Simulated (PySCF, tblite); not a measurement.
**C₄H₈BF: geometry, infrared bands and NMR shifts**

What infrared bands and NMR shifts should C₄H₈BF (`C=C(F)BCC`) show?

Programs: tblite 0.8.0 and PySCF 2.14.0, with density-fitted response routines of our own. Each step states its level of theory. These are calculated values for one molecule in the gas phase, unless marked as measured. Atoms count from 0, in the outputs and in this text.

**1. The starting structure**

14 atoms, charge 0, multiplicity 1; geometry from: force field or distance geometry start.

Bonds of the start (Å): C0–C1 1.34, C1–F2 1.37, C1–B3 1.57, B3–C4 1.60, C4–C5 1.53, C0–H6 1.09, C0–H7 1.08, B3–H8 1.17, C4–H9 1.11, C4–H10 1.12, C5–H11 1.11, C5–H12 1.11, C5–H13 1.11.

**2. Optimising the geometry with GFN2-xTB**

What the job is given:

```
{"job": {"kind": "relax", "xc": "GFN2-xTB", "basis": "xTB"}, "charge": 0, "multiplicity": 1}
C      2.815500    -0.085900     0.494600
C      1.584700    -0.622100     0.414300
F      1.451400    -1.969700     0.604600
B      0.322300     0.263000     0.130000
C     -1.123900    -0.417700     0.064900
C     -2.211100     0.618100    -0.230300
H      2.960200     0.987100     0.354900
H      3.676500    -0.705200     0.698100
H      0.448600     1.419200    -0.015700
H     -1.344600    -0.921000     1.027300
H     -1.123900    -1.180300    -0.751600
H     -2.242700     1.377800     0.582400
H     -3.199400     0.116100    -0.266400
H     -2.014200     1.120200    -1.203900
```

The run is started by

```console
$ OMP_NUM_THREADS=1 python probes_run.py task.json out
```

This one command runs all jobs of the session in turn.

The program printed:

```text
step      E/eV     max force
  0    -504.95816    0.876
  1    -505.01935    0.546
  2    -505.05515    0.387
  3    -505.06259    0.247
  4    -505.06513    0.095
  5    -505.06639    0.124
  6    -505.06828    0.133
  7    -505.06958    0.105
  8    -505.07057    0.085
  9    -505.07127    0.068
 10    -505.07207    0.086
 11    -505.07306    0.099
 12    -505.07420    0.121
 13    -505.07540    0.119
 14    -505.07673    0.109
 15    -505.07821    0.112
 16    -505.07957    0.115
 17    -505.08050    0.092
 18    -505.08112    0.067
 19    -505.08178    0.093
 20    -505.08268    0.124
 21    -505.08368    0.105
 22    -505.08443    0.065
 23    -505.08493    0.065
 24    -505.08540    0.064
 25    -505.08601    0.088
 26    -505.08673    0.076
 27    -505.08726    0.051
 28    -505.08749    0.030
 29    -505.08759    0.022
 30    -505.08766    0.019
 31    -505.08771    0.017
 32    -505.08774    0.012
 33    -505.08775    0.007
```

Step by step: (not every step is listed)

| step | energy from step 0 (eV) | largest force (eV/Å) |
| --- | --- | --- |
| 0 | 0.0000 | 0.8759 |
| 1 | -0.0612 | 0.5460 |
| 2 | -0.0970 | 0.3871 |
| 3 | -0.1044 | 0.2466 |
| 4 | -0.1070 | 0.0954 |
| 5 | -0.1082 | 0.1243 |
| 6 | -0.1101 | 0.1326 |
| 7 | -0.1114 | 0.1049 |
| 8 | -0.1124 | 0.0845 |
| 10 | -0.1139 | 0.0855 |
| 12 | -0.1160 | 0.1205 |
| 14 | -0.1186 | 0.1090 |
| 16 | -0.1214 | 0.1154 |
| 18 | -0.1230 | 0.0667 |
| 20 | -0.1245 | 0.1236 |
| 22 | -0.1263 | 0.0652 |
| 24 | -0.1272 | 0.0637 |
| 26 | -0.1286 | 0.0759 |
| 28 | -0.1293 | 0.0303 |
| 29 | -0.1294 | 0.0223 |
| 30 | -0.1295 | 0.0188 |
| 31 | -0.1295 | 0.0172 |
| 32 | -0.1296 | 0.0122 |
| 33 | -0.1296 | 0.0073 |

Distances of close pairs at the start and the end, largest changes first:

| bond | before (Å) | after (Å) | change (Å) |
| --- | --- | --- | --- |
| B3–C4 | 1.600 | 1.568 | -0.031 |
| C5–H13 | 1.113 | 1.087 | -0.026 |
| C5–H11 | 1.113 | 1.088 | -0.025 |
| C4–H10 | 1.117 | 1.096 | -0.021 |
| C5–H12 | 1.109 | 1.089 | -0.020 |
| C0–H6 | 1.092 | 1.074 | -0.018 |
| C1–B3 | 1.568 | 1.553 | -0.014 |
| C4–H9 | 1.108 | 1.096 | -0.012 |

The end geometry stands in the next job.

**3. Vibrational analysis with GFN2-xTB**

What the job is given:

```
{"job": {"kind": "ir", "xc": "GFN2-xTB", "basis": "xTB"}, "charge": 0, "multiplicity": 1}
C      2.844079    -0.139622     0.507002
C      1.578214    -0.545381     0.410230
F      1.362780    -1.885531     0.579563
B      0.335041     0.341584     0.126177
C     -1.077501    -0.336154     0.053096
C     -2.270744     0.577416    -0.227371
H      3.086791     0.898970     0.384831
H      3.653942    -0.822615     0.707414
H      0.503631     1.488263    -0.024354
H     -1.257843    -0.878500     0.988370
H     -1.048995    -1.126228    -0.706293
H     -2.361801     1.336766     0.545984
H     -3.198950     0.009292    -0.258064
H     -2.149323     1.081268    -1.183422
```

The program printed:

```text
mode    cm-1     km/mol
  1      40.8      2.68
  2      71.8      1.32
  3     127.2      1.60
  4     208.7      0.07
  5     299.2      2.40
  6     358.1      0.51
  7     389.7      0.45
  8     509.1      5.42
  9     511.1      0.70
 10     713.4      1.99
 11     774.2    116.50
 12     804.0     55.76
 13     902.2     38.62
 14     902.5      1.71
 15     928.5     30.90
 16     968.0     26.55
 17    1045.8     33.15
 18    1059.4     14.13
 19    1125.0     40.77
 20    1216.4    122.29
 21    1221.4      3.20
 22    1321.3     41.50
 23    1367.4     17.81
 24    1416.8      1.92
 25    1441.4     27.29
 26    1510.5      2.37
 27    1510.9      2.82
 28    1632.7     41.23
 29    2660.6    100.68
 30    2918.2     21.26
 31    2949.0     23.95
 32    3019.9     51.71
 33    3034.2     46.14
 34    3040.2     35.41
 35    3102.8      8.81
 36    3163.4     13.06
```

Which atoms move in the most intense modes:

| cm⁻¹ | km/mol | atoms |
| --- | --- | --- |
| 774 | 116.5 | H8 27 %, B3 26 % |
| 804 | 55.8 | B3 38 %, F2 26 %, H8 14 % |
| 1216 | 122.3 | C1 52 %, B3 17 % |
| 1321 | 41.5 | C4 33 %, H9 22 %, H10 22 % |
| 1633 | 41.2 | C1 50 %, C0 43 % |
| 2661 | 100.7 | H8 92 % |
| 3020 | 51.7 | H12 88 % |
| 3034 | 46.1 | H11 58 %, H13 33 % |

**4. Nuclear shieldings: PBE0/pcSseg-1**

Same as in step 3 but for these lines:

```diff
@@ -1,2 +1,2 @@
-{"job": {"kind": "ir", "xc": "GFN2-xTB", "basis": "xTB"}, "charge": 0, "multiplicity": 1}
+{"job": {"kind": "nmr", "xc": "PBE0", "basis": "pcSseg-1"}, "charge": 0, "multiplicity": 1}
 C      2.844079    -0.139622     0.507002
```

Method: GIAO PBE0/pcSseg-1 NMR shielding, non-relativistic, gas phase.

The program printed:

```text
coarse grid: 11480 points
cycle   1  E = -281.4479382871  dE =  4.641e-01  |g| = 5.106e-01  |ddm| = 3.118e+00
cycle   2  E = -281.4280030571  dE =  1.994e-02  |g| = 6.423e-01  |ddm| = 7.810e-01
cycle   3  E = -281.5019324391  dE = -7.393e-02  |g| = 7.598e-02  |ddm| = 4.261e-01
cycle   4  E = -281.5029555870  dE = -1.023e-03  |g| = 2.650e-02  |ddm| = 6.741e-02
cycle   5  E = -281.5030994988  dE = -1.439e-04  |g| = 6.102e-03  |ddm| = 2.200e-02
cycle   6  E = -281.5031076707  dE = -8.172e-06  |g| = 1.742e-03  |ddm| = 6.111e-03
final grid: 110624 points
cycle   7  E = -281.5442379236  dE = -3.536e-05  |g| = 8.565e-03  |ddm| = 2.355e-02
cycle   8  E = -281.5442285508  dE =  9.373e-06  |g| = 1.120e-02  |ddm| = 1.387e-02
cycle   9  E = -281.5442549880  dE = -2.644e-05  |g| = 1.388e-03  |ddm| = 7.577e-03
cycle  10  E = -281.5442553727  dE = -3.846e-07  |g| = 3.110e-04  |ddm| = 1.284e-03
cycle  11  E = -281.5442553933  dE = -2.062e-08  |g| = 1.187e-04  |ddm| = 2.833e-04
cycle  12  E = -281.5442553963  dE = -3.031e-09  |g| = 3.102e-05  |ddm| = 8.897e-05
cycle  13  E = -281.5442553965  dE = -2.279e-10  |g| = 7.826e-06  |ddm| = 2.781e-05
converged SCF energy = -281.5442553965

GIAO shielding tensors (ppm)
atom      isotropic    diamagn.    paramagn.     s11        s22        s33       span
  0 C       55.374     255.596    -200.222    -51.451     65.215    152.359    203.810
  1 C       -2.147     255.573    -257.720   -112.749     34.964     71.345    184.094
  2 F      272.627     477.205    -204.579    144.753    278.161    394.966    250.213
  3 B       24.064     192.172    -168.108    -51.612     12.581    111.224    162.836
  4 C      163.151     252.453     -89.302    136.646    168.600    184.206     47.559
  5 C      173.494     244.928     -71.434    162.137    172.264    186.082     23.945
  6 H       25.969      30.920      -4.950     23.224     25.640     29.044      5.819
  7 H       25.491      28.523      -3.032     22.448     24.930     29.094      6.646
  8 H       24.837      31.956      -7.119     18.605     26.777     29.129     10.524
  9 H       30.089      31.786      -1.697     24.422     30.664     35.181     10.759
 10 H       30.097      32.099      -2.002     24.426     30.671     35.193     10.767
 11 H       30.401      29.214       1.188     26.689     28.175     36.339      9.650
 12 H       30.477      27.969       2.508     25.452     28.810     37.167     11.715
 13 H       30.403      29.440       0.963     26.690     28.181     36.339      9.649
```

It took 15 s on 1 thread of Arm Neoverse V1, shared host; peak memory 0.73 GiB.

The references, computed at this level on geometries of the same kind, shield at (ppm): ¹H TMS 31.72, ¹³C TMS 186.9, ¹⁹F CFCl3 170.9, ¹¹B BF3·OEt2 100.1. Their shielding less the atom's gives the shift. The references are single molecules in the gas phase, so shifts against H2O, NH3, PH3, H3PO4 or CFCl3 are not on the usual liquid scales and can be off by tens of ppm. Atoms listed in one row are averaged.

| atoms | environment | σ (ppm) | δ (ppm) | δ scaled to CDCl3 |
| --- | --- | --- | --- | --- |
| C1 | fully substituted alkene carbon | -2.1 | 189.1 | 182.6 |
| C0 | terminal =CH2 carbon | 55.4 | 131.6 | 126.5 |
| C4 | sp3 CH2 bonded to B | 163.2 | 23.8 | 21.3 |
| C5 | methyl carbon | 173.5 | 13.4 | 11.2 |
| H8 | hydrogen on a boron bonded to 2 C | 24.84 | 6.88 | – |
| H7 | hydrogen on a terminal =CH2 carbon | 25.49 | 6.23 | 5.98 |
| H6 | hydrogen on a terminal =CH2 carbon | 25.97 | 5.75 | 5.52 |
| H9, H10 | hydrogen on an sp3 CH2 bonded to B | 30.09 | 1.62 | 1.64 |
| H11, H12, H13 | hydrogen on a methyl carbon | 30.43 | 1.29 | 1.32 |
| F2 | vinylic fluorine | 272.6 | -101.7 | – |
| B3 | boron bonded to 2 C, H | 24.1 | 76.0 | – |

The scaled column applies a straight-line fit of computed shieldings to shifts measured in CDCl3, and one for carbons that bear F (root-mean-square error 0.16 ppm for H, 1.9 ppm for C).

Charges from the same density, by scheme (e):

| atoms | Mulliken | IAO | Hirshfeld | ESP fit |
| --- | --- | --- | --- | --- |
| C0 | -0.16 | -0.29 | -0.09 | -0.51 |
| C1 | 0.02 | 0.17 | 0.02 | 0.23 |
| F2 | -0.31 | -0.29 | -0.10 | -0.23 |
| B3 | 0.33 | 0.14 | 0.16 | 0.14 |
| C4 | -0.52 | -0.40 | -0.14 | 0.20 |
| C5 | -0.26 | -0.41 | -0.12 | -0.33 |

Mayer bond orders: C0–C1 1.86, C1–F2 0.86, C1–B3 0.99, B3–C4 1.01, C4–C5 1.06.

**5. Results**

```
                                                              quantity                             value
                             strongest single infrared mode (GFN2-xTB)             1216 cm⁻¹, 122 km/mol
                                          zero-point energy (GFN2-xTB)                     69.0 kcal/mol
                                ¹³C shifts against TMS (PBE0/pcSseg-1)      189.1, 131.6, 23.8, 13.4 ppm
¹H shifts against TMS (PBE0/pcSseg-1, means over atoms taken as alike)  6.88, 6.23, 5.75, 1.62, 1.29 ppm
                              ¹⁹F shifts against CFCl3 (PBE0/pcSseg-1)                        -101.7 ppm
                           ¹¹B shifts against BF3·OEt2 (PBE0/pcSseg-1)                          76.0 ppm
```

**Reading.** The optimisation took 33 steps and gained 0.130 eV; among the close pairs (by a distance rule), B3–C4 changed most, from 1.600 to 1.568 Å. All 36 modes are real, so the xTB geometry is a minimum. The strongest single mode, at 1216 cm⁻¹, moves mainly C1. Unscaled tight-binding wavenumbers are off by several per cent, some by more. Its intensities can rank the bands wrongly. At PBE0/pcSseg-1: The largest span, 250 ppm, is at F2, where the paramagnetic term is -205 ppm.
